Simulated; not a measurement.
# H on a Mg(100) slab cut from the P6_3/mmc phase: a line through a two-coordinate scan

Program: an electronic-structure code. Level of theory: DFT PBEsol, scalar-relativistic, plane waves, PAW. These are calculated values, not measurements.

## (1) The structure to begin with

It takes space group Pmm2 (No. 25, orthorhombic). Conventional cell: a = 3.188 Å, b = 5.108 Å, c = 19.136 Å, α = 90.00°, β = 90.00°, γ = 90.00°. Around Mg (site symmetry mm2) lie 8 Mg at 3.15 to 3.26 Å and 1 H at 3.49 Å. Mg (site symmetry mm2) is surrounded by 10 Mg at 3.15 to 3.20 Å. Around Mg (site symmetry mm2) lie 2 H at 1.72 Å. Around Mg (site symmetry mm2) lie 2 H at 2.56 Å. Around H (site symmetry mm2) lie 2 Mg at 1.72 Å.

Coordinates:

```cif
data_structure
_symmetry_space_group_name_H-M 'P 1'
_symmetry_Int_Tables_number 1
_cell_length_a 3.1882
_cell_length_b 5.1085
_cell_length_c 19.1358
_cell_angle_alpha 90.000
_cell_angle_beta 90.000
_cell_angle_gamma 90.000
_cell_volume 311.66
loop_
_atom_site_label
_atom_site_type_symbol
_atom_site_fract_x
_atom_site_fract_y
_atom_site_fract_z
_atom_site_occupancy
Mg1 Mg 0.00000 0.75000 0.20903 1
Mg2 Mg 0.50000 0.25000 0.25713 1
Mg3 Mg 0.50000 0.75000 0.35761 1
Mg4 Mg 0.00000 0.25000 0.39903 1
H1 H 0.00000 0.75000 0.39160 1
```

This is the start of the line's first point, built on a substrate relaxed beforehand with the same method.

## (2) Plan of the line

Atoms count from 1 in the order of the input.

H is moved over the surface cell; relaxed at each place: the height of the adsorbate's atoms; substrate rigid; the origin of the map has the adsorbate above Mg4.

First coordinate, position of H5 along the first surface vector, from above Mg4: 8 values from 0.000 to 0.875, periodic. Second coordinate, position of H5 along the second surface vector, from above Mg4: 8 values from 0.000 to 0.875, periodic.

Relaxed at each point: the height of the adsorbate's atoms; substrate rigid. Points are written as (first, second).

The two vectors of the plane (Å): (3.188, 0.000, 0.000); (0.000, 5.109, 0.000).

## (3) Grid point (0/8, 4/8) of the map's two axes

File input.yaml:

```yaml
crystal:
  lattice:
    - [3.1881999939, 0.0, 0.0]
    - [0.0, 5.1084658709, 0.0]
    - [0.0, 0.0, 19.1358427726]
  atoms:
    - { symbol: Mg, position: [0.0, 0.75, 0.2090318178] }
    - { symbol: Mg, position: [0.5, 0.25, 0.2571276385] }
    - { symbol: Mg, position: [0.5, 0.75, 0.3576109084] }
    - { symbol: Mg, position: [0.0, 0.25, 0.3990335238] }
    - { symbol: H, position: [0.0, 0.75, 0.3916002011] }
basis:
  ecutwfc: 420
kpoints:
  mp_grid: { grid: [8, 5, 1] }
hamiltonian:
  xc: pbesol
scf:
  occupations: { method: gaussian, width: 0.1 }
output:
  forces: true
  eigenvalues: true
relax:
  adjacent_minimum: "off"
  f_tol: 0.025
  max_steps: 16
  constraints: [{ sites: [0, 1, 2, 3] }, { sites: [4], fix: xy }]
efield:
  axis: 3
  dipole_correction: true
  ramp_width: 0.04
```

Command:

```console
$ dft run input.yaml --threads 1 --pin off --max-ram 3072MiB --backend cpu --events-out ev --progress --plain --runs-dir out
```

**Question.** How long does this run take on 1 thread of Intel Xeon Platinum 8488C (Sapphire Rapids), shared host, and how much memory does it need?

About 28 s, with a peak of 0.52 GiB.
